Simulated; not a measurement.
# HfSbH: one candidate of a structure search, part 3 of 3

Where does this trial cell of HfSbH go when cell and atoms are let free?

DFT PBE, scalar-relativistic, plane waves, PAW. Earlier steps stand in the parts before.

## Step 4: Full relaxation

The end of the coarse run is made exact in the group found at a tolerance of 0.06 Å and reduced to its primitive cell.

Input file input.yaml:

```yaml
crystal:
  lattice:
    - [4.0798808594, 0.0, 0.0]
    - [0.0, 4.0798808594, 0.0]
    - [0.0, 0.0, 4.0096746514]
  atoms:
    - { symbol: Hf, position: [0.0, 0.0, 0.5] }
    - { symbol: Sb, position: [0.5, 0.5, 0.5] }
    - { symbol: H, position: [0.5, 0.5, 0.0] }
basis:
  ecutwfc: 420
kpoints:
  mp_grid: { grid: [12, 12, 12] }
hamiltonian:
  xc: pbe
scf:
  occupations: { method: gaussian, width: 0.1 }
output:
  forces: true
  stress: true
  eigenvalues: true
  write_density: true
  write_potential: true
  elf: true
  volumetric_format: npy
relax:
  adjacent_minimum: "off"
  f_tol: 0.01
  max_steps: 80
  cell: { stress_tol: 0.05 }
```

On the command line:

```sh
dft run input.yaml --threads 1 --pin off --max-ram 2048MiB --backend cpu --events-out ev --progress --plain --runs-dir out
```

The program printed:

```text
Warning: RAYON_NUM_THREADS=1 ignored (pool sized by the plan → 1); use --threads N
Engine: dft, x86_64-unknown-linux-gnu
Pseudopotentials: kind: paw
Pseudopotential: Hf, paw, valence charge 26, recommended cutoff 420 eV (normal), Hf.paw
Pseudopotential: Sb, paw, valence charge 15, recommended cutoff 420 eV (normal), Sb.paw
Pseudopotential: H, paw, valence charge 1, recommended cutoff 420 eV (normal), H.paw
Functional definition: PBE
  parameter kappa = 0.804
  parameter beta = 0.06672455060314922
  exchange = pbe_x(kappa = kappa, mu = beta*pi^2/3)
  correlation = pbe_c(beta = beta)
Crystal: 3 atoms, lattice volume = 66.743 Å³
Basis set: ecut = 420 eV, 1341 PW (Γ), exchange–correlation on 60×60×54 points (8 copies of the dense FFT grid, shifted against one another)
Bands: 26, of which v1, the nominal top of the filled ones, is band 21 counted from 1 (20 counted from 0)
Symmetry: 16 space group operations
Space group: P4/mmm (ITA 123), of the structure as read, at distance tolerance 4.1e-5 Å
k-points: 196 of 1728
Non-local potential: Hf, projectors of the file, l = 0: 3, l = 1: 2, l = 2: 2, l = 3: 3
Non-local potential: Sb, projectors of the file, l = 0: 2, l = 1: 2, l = 2: 2, l = 3: 2
Non-local potential: H, projectors of the file, l = 0: 2, l = 1: 1
PAW form: soft (Blöchl's): semilocal exchange-correlation on the pseudo side does not see the compensation charge
PAW one-centre angular grid: Hf, 590 points (default); XC on 64 Gauss nodes
PAW one-centre angular grid: Sb, 590 points (default); XC on 64 Gauss nodes
PAW one-centre angular grid: H, 110 points (default); XC on 64 Gauss nodes
Initial density: superposition of atomic densities (neutral atoms: chi_scale 0, normalization atom), corrected by the library's trained network
Initial wavefunctions: pseudopotential atomic-orbital guess
Functional: x = pbe(κ = 0.804, μ = 0.2195149727645171), c = pbe(β = 0.06672455060314922)
SCF iter   1: F=—  HF=-22219.707486 eV  |F-HF|=—  |Δ(HF+E_count)|=         —  Δρ=4.44e-3  dr2=1.84e-2  ethr=1.77e-3  ⟨swp⟩=5.7  Hψ=20356  notcnv=0
preconditioner: auto → LDOS  [metal: Δε(μ)=0.015 eV  Ē_g=11.389 eV  σ=0.100 eV  W_gap=0.08  n_scr=18 (ndim 8)  ℏωp=22.3 eV  f_vac=0.019  D(μ)=2.49/eV (n_scr^D=18)  β→1.0]
SCF iter   2: F=—  HF=-22219.704180 eV  |F-HF|=—  |Δ(HF+E_count)|=   3.31e-3  Δρ=1.17e-3  dr2=1.88e-3  ethr=4.38e-5  ⟨swp⟩=1.9  Hψ=7091  notcnv=0
SCF iter   3: F=—  HF=-22219.704016 eV  |F-HF|=—  |Δ(HF+E_count)|=   1.65e-4  Δρ=4.59e-4  dr2=2.16e-4  ethr=4.49e-6  ⟨swp⟩=2.0  Hψ=6257  notcnv=0
SCF iter   4: F=—  HF=-22219.704003 eV  |F-HF|=—  |Δ(HF+E_count)|=   1.26e-5  Δρ=2.02e-4  dr2=1.80e-5  ethr=5.15e-7  ⟨swp⟩=2.0  Hψ=9122  notcnv=0
SCF iter   5: F=—  HF=-22219.703969 eV  |F-HF|=—  |Δ(HF+E_count)|=   3.43e-5  Δρ=9.71e-5  dr2=7.89e-6  ethr=4.29e-8  ⟨swp⟩=3.0  Hψ=10290  notcnv=0
SCF iter   6: F=—  HF=-22219.703966 eV  |F-HF|=—  |Δ(HF+E_count)|=   2.47e-6  Δρ=2.92e-5  dr2=5.77e-7  ethr=1.88e-8  ⟨swp⟩=2.0  Hψ=9170  notcnv=0
SCF iter   7: F=-22219.703967 eV  HF=-22219.703967 eV  |F-HF|=5.48e-9  |Δ(HF+E_count)|=   3.81e-7  Δρ=6.48e-6  dr2=2.73e-8  ethr=2.38e-10  ⟨swp⟩=11.0  Hψ=36742  notcnv=0
SCF 1 converged in 7 iterations: F = -22219.703967 eV  dr2 = 2.73e-8
relax step   1: F+E_penalty+E_count = -22219.70396654 eV  Δ(F+E_penalty+E_count) = +0.000e0 eV  max|allowed force component| = 6.738e-29 eV/Å  Δτ_max = 0.0000 Å  P = -0.571 GPa  Ω = 66.743 Å³  (7 SCF iters, dr2 threshold 1.00e-7 eV, accepted)
Crystal: 3 atoms, lattice volume = 65.344 Å³
Basis set: ecut = 420 eV, 1293 PW (Γ), exchange–correlation on 60×60×54 points (8 copies of the dense FFT grid, shifted against one another)
Initial density: handed on by an earlier stage of this run
Initial wavefunctions: those handed on with the density
iter 1 solved again at ethr=5.15e-5 eV; its pass at ethr=3.10e-3 eV (dr2=2.16e-2 eV) is discarded
SCF iter   1: F=—  HF=-22219.790840 eV  |F-HF|=—  |Δ(HF+E_count)|=         —  Δρ=5.85e-3  dr2=2.31e-2  ethr=5.15e-5  ⟨swp⟩=1.7  Hψ=30272  notcnv=0
preconditioner: auto → LDOS  [metal: Δε(μ)=0.003 eV  Ē_g=11.430 eV  σ=0.100 eV  W_gap=0.02  n_scr=18 (ndim 8)  ℏωp=22.5 eV  f_vac=0.013  D(μ)=1.74/eV (n_scr^D=10)  β→1.0]
SCF iter   2: F=—  HF=-22219.785497 eV  |F-HF|=—  |Δ(HF+E_count)|=   5.34e-3  Δρ=1.77e-3  dr2=2.82e-3  ethr=5.15e-5  ⟨swp⟩=2.0  Hψ=6655  notcnv=0
SCF iter   3: F=—  HF=-22219.784986 eV  |F-HF|=—  |Δ(HF+E_count)|=   5.11e-4  Δρ=4.80e-4  dr2=2.02e-4  ethr=6.72e-6  ⟨swp⟩=2.4  Hψ=9070  notcnv=0
SCF iter   4: F=—  HF=-22219.785037 eV  |F-HF|=—  |Δ(HF+E_count)|=   5.08e-5  Δρ=3.52e-4  dr2=9.84e-5  ethr=4.80e-7  ⟨swp⟩=2.0  Hψ=9391  notcnv=0
SCF iter   5: F=—  HF=-22219.784951 eV  |F-HF|=—  |Δ(HF+E_count)|=   8.61e-5  Δρ=9.03e-5  dr2=3.99e-6  ethr=2.34e-7  ⟨swp⟩=2.0  Hψ=9223  notcnv=0
SCF iter   6: F=-22219.784950 eV  HF=-22219.784950 eV  |F-HF|=4.80e-8  |Δ(HF+E_count)|=   1.22e-6  Δρ=1.54e-5  dr2=1.73e-7  ethr=7.14e-10  ⟨swp⟩=11.2  Hψ=49618  notcnv=0
SCF 2 converged in 6 iterations: F = -22219.784950 eV  dr2 = 1.73e-7
relax step   2: F+E_penalty+E_count = -22219.78494960 eV  Δ(F+E_penalty+E_count) = -8.098e-2 eV  max|allowed force component| = 2.104e-30 eV/Å  Δτ_max = 0.0000 Å  P = -0.258 GPa  Ω = 65.344 Å³  energy of the carried Pulay correction = +5.290e-4 eV  (6 SCF iters, dr2 threshold 3.00e-7 eV, accepted)
Crystal: 3 atoms, lattice volume = 64.892 Å³
iter 1 solved again at ethr=5.01e-7 eV; its pass at ethr=3.10e-3 eV (dr2=2.10e-4 eV) is discarded
SCF iter   1: F=—  HF=-22219.785380 eV  |F-HF|=—  |Δ(HF+E_count)|=         —  Δρ=5.30e-4  dr2=2.70e-4  ethr=5.01e-7  ⟨swp⟩=3.1  Hψ=29029  notcnv=0
preconditioner: auto → LDOS  [metal: Δε(μ)=0.005 eV  Ē_g=11.448 eV  σ=0.100 eV  W_gap=0.03  n_scr=18 (ndim 8)  ℏωp=22.6 eV  f_vac=0.013  D(μ)=1.78/eV (n_scr^D=10)  β→1.0]
SCF iter   2: F=—  HF=-22219.785313 eV  |F-HF|=—  |Δ(HF+E_count)|=   6.64e-5  Δρ=1.82e-4  dr2=2.97e-5  ethr=5.01e-7  ⟨swp⟩=2.1  Hψ=8365  notcnv=0
SCF iter   3: F=—  HF=-22219.785305 eV  |F-HF|=—  |Δ(HF+E_count)|=   8.13e-6  Δρ=7.81e-5  dr2=6.82e-6  ethr=7.07e-8  ⟨swp⟩=2.0  Hψ=9131  notcnv=0
SCF iter   4: F=—  HF=-22219.785304 eV  |F-HF|=—  |Δ(HF+E_count)|=   1.33e-6  Δρ=3.03e-5  dr2=6.67e-7  ethr=1.62e-8  ⟨swp⟩=2.0  Hψ=8567  notcnv=0
SCF iter   5: F=-22219.785303 eV  HF=-22219.785304 eV  |F-HF|=2.04e-7  |Δ(HF+E_count)|=   2.35e-7  Δρ=1.27e-5  dr2=1.40e-7  ethr=7.14e-10  ⟨swp⟩=12.9  Hψ=52319  notcnv=0
SCF 3 converged in 5 iterations: F = -22219.785303 eV  dr2 = 1.40e-7
relax step   3: F+E_penalty+E_count = -22219.78530338 eV  Δ(F+E_penalty+E_count) = -3.538e-4 eV  max|allowed force component| = 8.382e-30 eV/Å  Δτ_max = 0.0000 Å  P = +0.163 GPa  Ω = 64.892 Å³  energy of the carried Pulay correction = +6.917e-4 eV  (5 SCF iters, dr2 threshold 3.00e-7 eV, accepted)
Crystal: 3 atoms, lattice volume = 65.065 Å³
iter 1 solved again at ethr=6.69e-8 eV; its pass at ethr=3.10e-3 eV (dr2=2.81e-5 eV) is discarded
SCF iter   1: F=—  HF=-22219.785357 eV  |F-HF|=—  |Δ(HF+E_count)|=         —  Δρ=1.90e-4  dr2=3.57e-5  ethr=6.69e-8  ⟨swp⟩=3.1  Hψ=28967  notcnv=0
preconditioner: auto → LDOS  [metal: Δε(μ)=0.004 eV  Ē_g=11.442 eV  σ=0.100 eV  W_gap=0.02  n_scr=18 (ndim 8)  ℏωp=22.6 eV  f_vac=0.013  D(μ)=1.78/eV (n_scr^D=10)  β→1.0]
SCF iter   2: F=—  HF=-22219.785342 eV  |F-HF|=—  |Δ(HF+E_count)|=   1.50e-5  Δρ=7.09e-5  dr2=4.37e-6  ethr=6.69e-8  ⟨swp⟩=2.1  Hψ=8437  notcnv=0
SCF iter   3: F=—  HF=-22219.785340 eV  |F-HF|=—  |Δ(HF+E_count)|=   1.59e-6  Δρ=2.48e-5  dr2=5.59e-7  ethr=1.04e-8  ⟨swp⟩=2.0  Hψ=9098  notcnv=0
SCF iter   4: F=-22219.785340 eV  HF=-22219.785340 eV  |F-HF|=1.23e-7  |Δ(HF+E_count)|=   1.13e-7  Δρ=9.57e-6  dr2=1.13e-7  ethr=3.07e-10  ⟨swp⟩=11.2  Hψ=44098  notcnv=0
SCF 4 converged in 4 iterations: F = -22219.785340 eV  dr2 = 1.13e-7
relax step   4: F+E_penalty+E_count = -22219.78534025 eV  Δ(F+E_penalty+E_count) = -3.687e-5 eV  max|allowed force component| = 1.223e-29 eV/Å  Δτ_max = 0.0000 Å  P = -0.002 GPa  Ω = 65.065 Å³  energy of the carried Pulay correction = +6.294e-4 eV  (4 SCF iters, dr2 threshold 1.29e-7 eV, accepted)
Initial wavefunctions: pseudopotential atomic-orbital guess (no wavefunctions were taken with the density)
iter 1 solved again at ethr=1.55e-7 eV; its pass at ethr=3.10e-3 eV (dr2=6.51e-5 eV) is discarded
SCF iter   1: F=—  HF=-22219.784878 eV  |F-HF|=—  |Δ(HF+E_count)|=         —  Δρ=8.72e-5  dr2=4.78e-7  ethr=1.55e-7  ⟨swp⟩=3.4  Hψ=32166  notcnv=0
preconditioner: auto → LDOS  [metal: Δε(μ)=0.004 eV  Ē_g=11.441 eV  σ=0.100 eV  W_gap=0.02  n_scr=18 (ndim 8)  ℏωp=22.6 eV  f_vac=0.013  D(μ)=1.78/eV (n_scr^D=10)  β→1.0]
SCF iter   2: F=—  HF=-22219.784896 eV  |F-HF|=—  |Δ(HF+E_count)|=   1.81e-5  Δρ=1.27e-5  dr2=9.08e-8  ethr=1.14e-9  ⟨swp⟩=2.3  Hψ=9351  notcnv=0
SCF iter   3: F=—  HF=-22219.784896 eV  |F-HF|=—  |Δ(HF+E_count)|=   2.23e-7  Δρ=9.49e-6  dr2=3.45e-8  ethr=2.16e-10  ⟨swp⟩=3.0  Hψ=10534  notcnv=0
SCF iter   4: F=—  HF=-22219.784896 eV  |F-HF|=—  |Δ(HF+E_count)|=   3.69e-8  Δρ=2.57e-6  dr2=2.46e-9  ethr=8.21e-11  ⟨swp⟩=2.0  Hψ=9234  notcnv=0
SCF iter   5: F=—  HF=-22219.784896 eV  |F-HF|=—  |Δ(HF+E_count)|=   5.54e-9  Δρ=6.41e-7  dr2=3.21e-10  ethr=5.85e-12  ⟨swp⟩=2.0  Hψ=9163  notcnv=0
SCF iter   6: F=-22219.784896 eV  HF=-22219.784896 eV  |F-HF|=2.55e-11  |Δ(HF+E_count)|=  2.73e-10  Δρ=1.76e-7  dr2=2.37e-11  ethr=1.00e-12  ⟨swp⟩=4.5  Hψ=27512  notcnv=0
SCF 5 converged in 6 iterations: F = -22219.784896 eV  dr2 = 2.37e-11
relax step   5: F+E_penalty+E_count = -22219.78489592 eV  Δ(F+E_penalty+E_count) = +4.443e-4 eV  max|allowed force component| = 1.709e-29 eV/Å  Δτ_max = 0.0000 Å  P = -0.006 GPa  Ω = 65.065 Å³  stress off target by 1.78e-2 GPa  SCF on the basis re-selected at this cell (its energy is not comparable with the rows above)  (6 SCF iters)
basis re-selected at this cell: Δ(F+E_penalty+E_count) = +4.443e-4 eV, ΔP = -0.004 GPa vs the last step (what re-selecting the basis moved, of the pressure what is left beyond the Pulay correction that the steps carried, after the strain that the cell walked since its last selection, with what the two solves' SCF thresholds leave and, on support functions, any second-order correction that the steps lacked; it is no measure of the basis error at this ecutwfc). This SCF's stress stands 1.78e-2 GPa from its target on what of the cell is left free (relax.cell.stress_tol is 5.00e-2 GPa) and its largest allowed force component is 1.71e-29 eV/Å (relax.f_tol is 1.00e-2 eV/Å): within both
SCF converged after 6 iterations
Free energy (F): -22219.784896 eV
Harris-Foulkes:  -22219.784896 eV  (|F-HF|=2.55e-11)
Internal energy: -22219.776009 eV  (E = F + TS)
E sigma→0 (E₀):  -22219.780452 eV
Entropy (-TS):   -0.008887 eV (-2.962 meV/atom)
Fermi energy:    11.333355 eV
--- Per-component energies (eV) ---
  E_band       = -358.128399
  E_kinetic    = 641.117313
  E_local      = -8271.119839  (includes V_loc(G=0)·N_el)
  E_nonlocal   = -879.635574
  E_hartree    = 3797.433953
  E_xc         = -445.121095
  E_vxc        = -371.080440  (∫ρ·V_xc dr)
  E_paw        = -11503.825907  (= ΣΔE_a)
  E_vpaw       = 927.723383  (= ΣTr[D̂ρ^β])
  E_aug_tail   = -0.001116  (compensation charges beyond the density's cutoff)
  E_ewald      = -5558.623743
  E_smearing   = -0.008887  (= −TS)
  E_closure    = -0.000000  (closes the sum)
  Σ components = -22219.784896   (vs F -22219.784896, Δ=0.00e0)
--- Forces (eV/Å), atoms counted from 1 ---
  atom   1  Hf    -0.00000000    -0.00000000     0.00000000
  atom   2  Sb     0.00000000     0.00000000     0.00000000
  atom   3  H      0.00000000     0.00000000     0.00000000
  max |Σ_I F_I| component: 2.45e-29 eV/Å
--- Stress (GPa, compression-positive) ---
        0.000559       0.000000       0.000000
        0.000000       0.000559       0.000000
        0.000000       0.000000      -0.017847
  P = ⅓ Tr σ = -0.0056 GPa (-0.056 kbar)
--- Band table (eV; the first three rows and the last of 196) ---
  k-point 0: bands = ["-51.8776", "-20.5079", "-20.5079", "-20.3934", "-17.6587", "-17.5577", "-17.5577", "-17.5311", "-17.4860", "-1.8741", "-1.8626", "-1.8626", "-1.8606", "-1.8490", "-1.8269", "-1.8269", "-0.3096", "9.6391", "10.0092", "10.0240", "10.3125", "10.3125", "11.3301", "12.0039", "13.2903", "13.2903"]
  k-point 1: bands = ["-51.8775", "-20.5076", "-20.5076", "-20.3971", "-17.6559", "-17.5581", "-17.5581", "-17.5311", "-17.4860", "-1.8742", "-1.8623", "-1.8623", "-1.8606", "-1.8496", "-1.8268", "-1.8268", "-0.2456", "8.8534", "10.0497", "10.0995", "10.3505", "10.3505", "12.0125", "12.0142", "13.2012", "13.2012"]
  k-point 2: bands = ["-51.8773", "-20.5067", "-20.5067", "-20.4071", "-17.6481", "-17.5591", "-17.5591", "-17.5310", "-17.4859", "-1.8744", "-1.8615", "-1.8615", "-1.8609", "-1.8511", "-1.8268", "-1.8268", "-0.0564", "7.5682", "10.1221", "10.4559", "10.4608", "10.4608", "12.0427", "12.8657", "12.9652", "12.9652"]
  k-point 195: bands = ["-51.8756", "-20.5266", "-20.5266", "-20.4440", "-17.6125", "-17.5653", "-17.5653", "-17.5317", "-17.4721", "-1.8725", "-1.8646", "-1.8613", "-1.8613", "-1.8546", "-1.8240", "-1.8240", "2.2293", "4.6374", "8.7682", "8.7682", "10.3583", "10.3583", "12.3032", "13.6341", "13.9576", "14.6409"]
--- Relaxed structure (4 steps of the walk, 4 accepted, 1 SCFs on fresh bases) ---
  F+E_penalty+E_count = -22219.78489592 eV   max|allowed force component| = 1.709e-29 eV/Å   (the final SCF, on the basis selected at the relaxed cell)
  cell:  # Å, volume = 65.0655 Å³
    - [4.1359829575639235, -8.232698250329352e-34, 0.0]
    - [-8.232698250329352e-34, 4.1359829575639235, 0.0]
    - [0.0, 0.0, 3.803583864546]
  atoms:
    - { symbol: Hf, position: [5.10874775126289e-35, -1.2600438112676073e-35, 0.5] }
    - { symbol: Sb, position: [0.5, 0.5, 0.5] }
    - { symbol: H, position: [0.5, 0.5, 0.0] }
```

Run time: 72 s. Hardware: 1 thread of AMD EPYC 7B13 (Zen 3), shared host; peak memory 0.63 GiB.

Step by step:

```csv
step,E - E(step 1) (eV/cell),largest force component (eV/Å),pressure (GPa),volume (Å³)
1,0.0000,0.0000,-0.57,66.74
2,-0.0810,0.0000,-0.26,65.34
3,-0.0813,0.0000,0.16,64.89
4,-0.0814,0.0000,0.00,65.07
5,-0.0809,0.0000,-0.01,65.07
```

Step 1 is the start. Step 5 repeats the geometry before it on a plane-wave basis chosen anew for that cell, so its energy need not be comparable with the rows above.

|  | before | after | change |
| --- | --- | --- | --- |
| a (Å) | 4.080 | 4.136 | +1.4 % |
| b (Å) | 4.080 | 4.136 | +1.4 % |
| c (Å) | 4.010 | 3.804 | -5.1 % |
| volume (Å³/atom) | 22.25 | 21.69 | -2.5 % |
| shortest distance (Å) | 2.005 | 1.902 | -5.1 % |
| space group (0.01 Å) | P4/mmm | P4/mmm | same |

The run keeps the 16 symmetry operations of the start, so it could not have lowered the symmetry.

Density in a lattice plane of the grid's cell (edges 4.14 and 3.80 Å, at 0.500 of the third edge), which holds Sb and H.

Ten even steps from '0' (0.03 e/Å³) to '9' (20.64 e/Å³):
```
000000000000000000000000
000000000000000000000000
000000000000000000000000
000000000000000000000000
000000000000000000000000
000000000001110000000000
000000000123332100000000
000000000146764100000000
000000000258985200000000
000000000146764100000000
000000000123332100000000
000000000001110000000000
000000000000000000000000
000000000000000000000000
000000000000000000000000
000000000000000000000000
000000000000000000000000
000000000000000000000000
```
Columns run along the first of these edges and rows up along the second, over one cell in 24 and 18 even steps from the bottom left corner. Atoms in the plane (fractional): Sb at (0.50, 0.50), H at (0.50, 0.00).

ELF in the same plane.

Ten even steps from '0' (0.00) to '9' (1.00):
```
000001246899999864210000
000011235788988753211000
111112234556665543221111
111223333334443333332211
222344443333233334444322
223455433221112233455432
334565433110001133456543
334565432100000123456543
345665432000000023456654
334565432100000123456543
334565433110001133456543
223455433221112233455432
222344443333233334444322
111223333334443333332211
111112234556665543221111
000011235788988753211000
000001246899999864210000
000001247999999974210000
```
Columns run along the first of these edges and rows up along the second, over one cell in 24 and 18 even steps from the bottom left corner. Atoms in the plane (fractional): Sb at (0.50, 0.50), H at (0.50, 0.00).

Both are smooth fields of the valence electrons: close to the nuclei they are not physical.

The highest ELF values outside the cores: 1.00 at H; 0.80 between the atoms, 1.9 Å from Hf; 0.68 beside Sb, off the lines to its neighbours, 1.4 Å from Sb.

## Step 5: What came out

The summary covers parts 1 to 3. Changes of volume or cell count from the first structure of part 1.

| quantity | value |
| --- | --- |
| symmetry at the end (tolerance 0.05 Å) | space group P4/mmm (No. 123) |
| conventional cell | a = 4.136 Å, b = 4.136 Å, c = 3.804 Å, α = 90.00°, β = 90.00°, γ = 90.00° |
| volume | 21.69 Å³/atom |
| energy over the elements (uncorrected; H, N, O, F and Cl as molecules) | +0.65 eV/atom |
| gap on the mesh | none (metal) |

What this shows: The space group P4/mmm (No. 123) is kept, and the volume per atom grows by 8.9 % from the first guess. The formation energy is positive, so the separate elements lie lower. No finished test with a distortion of lower symmetry is shown, so the end may be a saddle point. The runs treat Hf, Sb without spin-orbit coupling.
